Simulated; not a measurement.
# TiCl2: energy against volume

The task, for TiCl2: follow energy and moments against volume.

Method: DFT PBEsol, scalar-relativistic, plane waves, PAW.

## 1. The system as given

The structure is tetragonal, space group P4_2/mnm (No. 136). Conventional cell: a = 5.941 Å, b = 5.941 Å, c = 3.516 Å, α = 90.00°, β = 90.00°, γ = 90.00°. Around Ti (site symmetry mmm) lie 6 Cl at 2.47 Å. Around Cl (site symmetry m2m) lie 3 Ti at 2.47 Å.

As a file:

```cif
data_structure
_symmetry_space_group_name_H-M 'P4_2/mnm'
_symmetry_Int_Tables_number 136
_cell_length_a 5.9407
_cell_length_b 5.9407
_cell_length_c 3.5156
_cell_angle_alpha 90.000
_cell_angle_beta 90.000
_cell_angle_gamma 90.000
_cell_volume 124.07
loop_
_atom_site_label
_atom_site_type_symbol
_atom_site_symmetry_multiplicity
_atom_site_Wyckoff_symbol
_atom_site_fract_x
_atom_site_fract_y
_atom_site_fract_z
_atom_site_occupancy
Ti1 Ti 2 a 0.00000 0.00000 0.00000 1
Cl1 Cl 4 f 0.29395 0.29395 0.00000 1
```

It is the result of an earlier relaxation at this level (volume 20.68 Å³/atom; gap on the mesh: none (metal), site moments up to 1.4 μB).


## 2. V/V0 = 0.8, start: antiferromagnetic in the cell, signs +-

Contents of input.yaml:

```yaml
crystal:
  lattice:
    - [5.5148938555, 0.0, 0.0]
    - [0.0, 5.5148938555, 0.0]
    - [0.0, 0.0, 3.2635707249]
  atoms:
    - { symbol: Ti, position: [0.0, 0.0, 0.0], spin: 1.0 }
    - { symbol: Ti, position: [0.5, 0.5, 0.5], spin: -1.0 }
    - { symbol: Cl, position: [0.2939519417, 0.2939519417, 0.0] }
    - { symbol: Cl, position: [0.7060480583, 0.7060480583, 0.0] }
    - { symbol: Cl, position: [0.7939519417, 0.2060480583, 0.5] }
    - { symbol: Cl, position: [0.2060480583, 0.7939519417, 0.5] }
basis:
  ecutwfc: 420
kpoints:
  mp_grid: { grid: [6, 6, 10] }
hamiltonian:
  xc: pbesol
scf:
  occupations: { method: gaussian, width: 0.1 }
  lower_state_search: "off"
output:
  forces: true
  stress: true
  eigenvalues: true
  populations: true
magnetization:
  spin_polarized: true
```

Command:

```console
> dft run input.yaml --threads 1 --pin off --max-ram 2560MiB --backend cpu --events-out ev --progress --plain --runs-dir out
```

Log, cut to the lines that bear on the results:

```text
Warning: RAYON_NUM_THREADS=1 ignored (pool sized by the plan → 1); use --threads N
[...]
Pseudopotentials: kind: paw
Pseudopotential: Ti, paw, valence charge 12, recommended cutoff 420 eV (normal), Ti.paw
Pseudopotential: Cl, paw, valence charge 7, recommended cutoff 420 eV (normal), Cl.paw
Functional definition: PBEsol
[...]
Crystal: 6 atoms, lattice volume = 99.258 Å³
Basis set: ecut = 420 eV, 1951 PW (Γ), exchange–correlation on 80×80×48 points (8 copies of the dense FFT grid, shifted against one another)
Bands: 33, of which v1, the nominal top of the filled ones, is band 26 counted from 1 (25 counted from 0)
Symmetry: 8 space group operations
Space group: Cmmm (ITA 65), of the structure as read, at distance tolerance 4.6e-5 Å
[...]
  atom   3  Cl    -0.61526580    -0.61526580     0.00000000
  atom   4  Cl     0.61526580     0.61526580     0.00000000
  atom   5  Cl    -0.61530273     0.61530273     0.00000000
  atom   6  Cl     0.61530273    -0.61530273     0.00000000
[...]
--- Stress (GPa, compression-positive) ---
       20.705657       0.000064       0.000000
        0.000064      20.705657       0.000000
        0.000000       0.000000      12.892516
  P = ⅓ Tr σ = 18.1013 GPa (181.013 kbar)
--- Band table (eV; the first three rows and the last of 156) ---
[...]
--- Löwdin populations: 6 sites ---
  site symbol       q [e]    m [muB]
     0     Ti     11.5671     0.1574
     1     Ti     11.5671    -0.1580
     2     Cl      7.1083    -0.0018
     3     Cl      7.1083    -0.0018
     4     Cl      7.1083     0.0018
     5     Cl      7.1083     0.0018
  spilling = 0.008316 (of n_electrons = 52.000000)
```

It took 87 s on 1 thread of Arm Neoverse V2, shared host; peak memory 0.6 GiB.

Result: -1533.0255 eV/atom at zero smearing, pressure 18.10 GPa, largest force 0.870 eV/Å and no gap on the mesh. Site moments in spheres: Ti +0.11, Ti -0.11 μB; cell moment 0.00 μB.

## 3. V/V0 = 0.86, start: antiferromagnetic in the cell, signs +-

Edit input.yaml of step 2 so:

```diff
@@ -2,5 +2,5 @@
   lattice:
-    - [5.5148938555, 0.0, 0.0]
-    - [0.0, 5.5148938555, 0.0]
-    - [0.0, 0.0, 3.2635707249]
+    - [5.6494562027, 0.0, 0.0]
+    - [0.0, 5.6494562027, 0.0]
+    - [0.0, 0.0, 3.3432012215]
   atoms:
@@ -26,2 +26,6 @@
   populations: true
+  write_density: true
+  write_potential: true
+  elf: true
+  volumetric_format: npy
 magnetization:
```

Command:

```console
> dft run input.yaml --threads 1 --pin off --max-ram 2560MiB --backend cpu --events-out ev --progress --plain --runs-dir out
```

Log, cut to the lines that bear on the results:

```text
Warning: RAYON_NUM_THREADS=1 ignored (pool sized by the plan → 1); use --threads N
[...]
[... 4 set-up lines as earlier in the session ...]
[...]
Crystal: 6 atoms, lattice volume = 106.703 Å³
[...]
       -0.000022      11.242193       0.000000
        0.000000       0.000000       5.130358
  P = ⅓ Tr σ = 9.2049 GPa (92.049 kbar)
--- Band table (eV; the first three rows and the last of 156) ---
[...]
--- Löwdin populations: 6 sites ---
  site symbol       q [e]    m [muB]
     0     Ti     11.4859     0.6206
     1     Ti     11.4858    -0.6206
     2     Cl      7.1611    -0.0051
     3     Cl      7.1611    -0.0051
     4     Cl      7.1611     0.0051
     5     Cl      7.1611     0.0051
  spilling = 0.007383 (of n_electrons = 52.000000)
```

Run time: 69 s. Hardware: 1 thread of Arm Neoverse V2, shared host; peak memory 0.62 GiB.

Per atom:

```csv
atom,moment in the atom's sphere (μB),Löwdin electrons
Ti1,0.44,11.49
Ti2,-0.44,11.49
Cl3,0.00,7.16
Cl4,0.00,7.16
Cl5,0.00,7.16
Cl6,0.00,7.16
```

The Löwdin counts miss 0.38 of the 52 electrons, which the atomic orbitals do not span, so they are no charges.

Density in a lattice plane of the grid's cell (edges 5.65 and 5.65 Å, at 0.000 of the third edge), which holds Ti and Cl.

Ten even steps from ' ' (0.02 e/Å³) to '@' (10.23 e/Å³):
```
%%##==..                                  ..==##
==--..                                      ..--
                                  ..            
                              ..........        
                            ......  ......      
                            ....      ....      
                            ..............      
                              ..........        
                                                
                                                
                                                
          ..........                            
        ..............                          
        ....      ....                          
        ......  ......                          
          ..........                            
              ..                                
==--..                                      ..--
%%##==..                                  ..==##
@@@@++::                                  ::++@@
```
Columns run along the first of these edges and rows up along the second, over one cell in 24 and 20 even steps from the bottom left corner. Atoms in the plane (fractional): Ti at (0.00, 0.00), Cl at (0.29, 0.29), Cl at (0.71, 0.71).

ELF in the same plane.

Ten even steps from ' ' (0.00) to '@' (0.87):
```
::++##++::..              ..::======--....==**==
####**--......          ..==##%%%%%%##++..::==**
====::........        ..==##@@@@@@@@@@@@**::..--
............          ::**%%@@@@@@@@@@@@@@**--..
..  ......            --##@@@@@@##++##@@@@@@**::
..                  ..--##@@@@%%==::++@@@@@@##--
                    ..--**%%@@%%##**##@@@@@@##--
                ......::==##%%@@@@@@@@@@@@%%**::
          ..::::::::::::::==**%%@@@@@@@@%%**--..
    ..::==**####**++--::::::--++**####**==::..  
  ..--**%%@@@@@@@@%%**==::::::::::::::..        
  ::**%%@@@@@@@@@@@@%%##==::......              
  --##@@@@@@##**##%%@@%%**--..                  
..--##@@@@@@++::==%%@@@@##--..                  
..::**@@@@@@##++##@@@@@@##--            ......  
....--**@@@@@@@@@@@@@@%%**::          ..........
==--..::**@@@@@@@@@@@@##==..        ........::==
##**==::..++##%%%%%%##==..          ......--**##
::==**==....--======::..              ..::++##++
  ..****::  ......              ......  ::****..
```
Columns run along the first of these edges and rows up along the second, over one cell in 24 and 20 even steps from the bottom left corner. Atoms in the plane (fractional): Ti at (0.00, 0.00), Cl at (0.29, 0.29), Cl at (0.71, 0.71).

Both are smooth fields of the valence electrons: close to the nuclei they are not physical.

Spin density (up less down) in a lattice plane of the grid's cell (edges 5.65 and 5.65 Å, at 0.000 of the third edge), which holds Ti and Cl.

Ten even steps from ' ' (-0.02 e/Å³) to '@' (0.46 e/Å³):
```
##++::....                                ..::++
--::..                                        ::
....                                          ..
                                                
                                                
                                                
                                                
                                                
                                                
                                                
                                                
                                                
                                                
                                                
                                                
                                                
....                                          ..
--::                                        ..::
##++::..                                ....::++
@@%%++::..                              ..::++%%
```
Columns run along the first of these edges and rows up along the second, over one cell in 24 and 20 even steps from the bottom left corner. Atoms in the plane (fractional): Ti at (0.00, 0.00), Cl at (0.29, 0.29), Cl at (0.71, 0.71).

Maxima of ELF outside the ion cores: 0.88 in the shell around Cl, 0.8 Å from Cl.

This run gives -1533.1289 eV/atom at zero smearing, pressure 9.20 GPa, largest force 0.513 eV/Å and no gap on the mesh. Site moments in spheres: Ti +0.44, Ti -0.44 μB; cell moment 0.00 μB.

## 4. V/V0 = 0.92, start: antiferromagnetic in the cell, signs +-

Edit input.yaml of step 3 so:

```diff
@@ -2,5 +2,5 @@
   lattice:
-    - [5.6494562027, 0.0, 0.0]
-    - [0.0, 5.6494562027, 0.0]
-    - [0.0, 0.0, 3.3432012215]
+    - [5.7778966793, 0.0, 0.0]
+    - [0.0, 5.7778966793, 0.0]
+    - [0.0, 0.0, 3.4192089545]
   atoms:
@@ -26,6 +26,2 @@
   populations: true
-  write_density: true
-  write_potential: true
-  elf: true
-  volumetric_format: npy
 magnetization:
```

Command:

```console
> dft run input.yaml --threads 1 --pin off --max-ram 2560MiB --backend cpu --events-out ev --progress --plain --runs-dir out
```

Log, cut to the lines that bear on the results:

```text
[...]
SCF converged after 20 iterations
Magnetization: -0.0000 μB (26.0000 up, 26.0000 down)
Absolute magnetization: 2.0741 μB (∫|ρ↑−ρ↓|, with the PAW one-centre terms)
Spin contamination: 0.8590 ħ² per cell (⟨S²⟩ above its minimum at these occupations)
[...]
        0.000000       0.000000       0.226815
  P = ⅓ Tr σ = 3.3646 GPa (33.646 kbar)
--- Band table (eV; the first three rows and the last of 156) ---
[...]
--- Löwdin populations: 6 sites ---
  site symbol       q [e]    m [muB]
     0     Ti     11.4089     0.9958
     1     Ti     11.4089    -0.9958
     2     Cl      7.2104    -0.0054
     3     Cl      7.2104    -0.0054
     4     Cl      7.2104     0.0054
     5     Cl      7.2104     0.0054
  spilling = 0.006550 (of n_electrons = 52.000000)
```

It took 68 s on 1 thread of Arm Neoverse V2, shared host; peak memory 0.64 GiB.

Read-out: -1533.1760 eV/atom at zero smearing, pressure 3.36 GPa, largest force 0.241 eV/Å and no gap on the mesh. Site moments in spheres: Ti +0.72, Ti -0.72 μB; cell moment 0.00 μB.

## 5. V/V0 = 0.96, start: antiferromagnetic in the cell, signs +-

Edit input.yaml of step 4 so:

```diff
@@ -2,5 +2,5 @@
   lattice:
-    - [5.7778966793, 0.0, 0.0]
-    - [0.0, 5.7778966793, 0.0]
-    - [0.0, 0.0, 3.4192089545]
+    - [5.8604492137, 0.0, 0.0]
+    - [0.0, 5.8604492137, 0.0]
+    - [0.0, 0.0, 3.4680613969]
   atoms:
```

Command:

```console
> dft run input.yaml --threads 1 --pin off --max-ram 2560MiB --backend cpu --events-out ev --progress --plain --runs-dir out
```

Log, cut to the lines that bear on the results:

```text
[...]
SCF converged after 17 iterations
Magnetization: 0.0000 μB (26.0000 up, 26.0000 down)
Absolute magnetization: 2.5714 μB (∫|ρ↑−ρ↓|, with the PAW one-centre terms)
Spin contamination: 1.1177 ħ² per cell (⟨S²⟩ above its minimum at these occupations)
[...]
        0.000000       0.000000      -1.742652
  P = ⅓ Tr σ = 0.6953 GPa (6.953 kbar)
--- Band table (eV; the first three rows and the last of 156) ---
[...]
--- Löwdin populations: 6 sites ---
  site symbol       q [e]    m [muB]
     0     Ti     11.3603     1.2385
     1     Ti     11.3603    -1.2384
     2     Cl      7.2414    -0.0038
     3     Cl      7.2414    -0.0038
     4     Cl      7.2414     0.0038
     5     Cl      7.2414     0.0038
  spilling = 0.006032 (of n_electrons = 52.000000)
```

Run time: 54 s. Hardware: 1 thread of Arm Neoverse V2, shared host; peak memory 0.65 GiB.

Read-out: -1533.1859 eV/atom at zero smearing, pressure 0.70 GPa, largest force 0.077 eV/Å and no gap on the mesh. Site moments in spheres: Ti +0.91, Ti -0.91 μB; cell moment 0.00 μB.

(Part 1 of 3 ends here.)
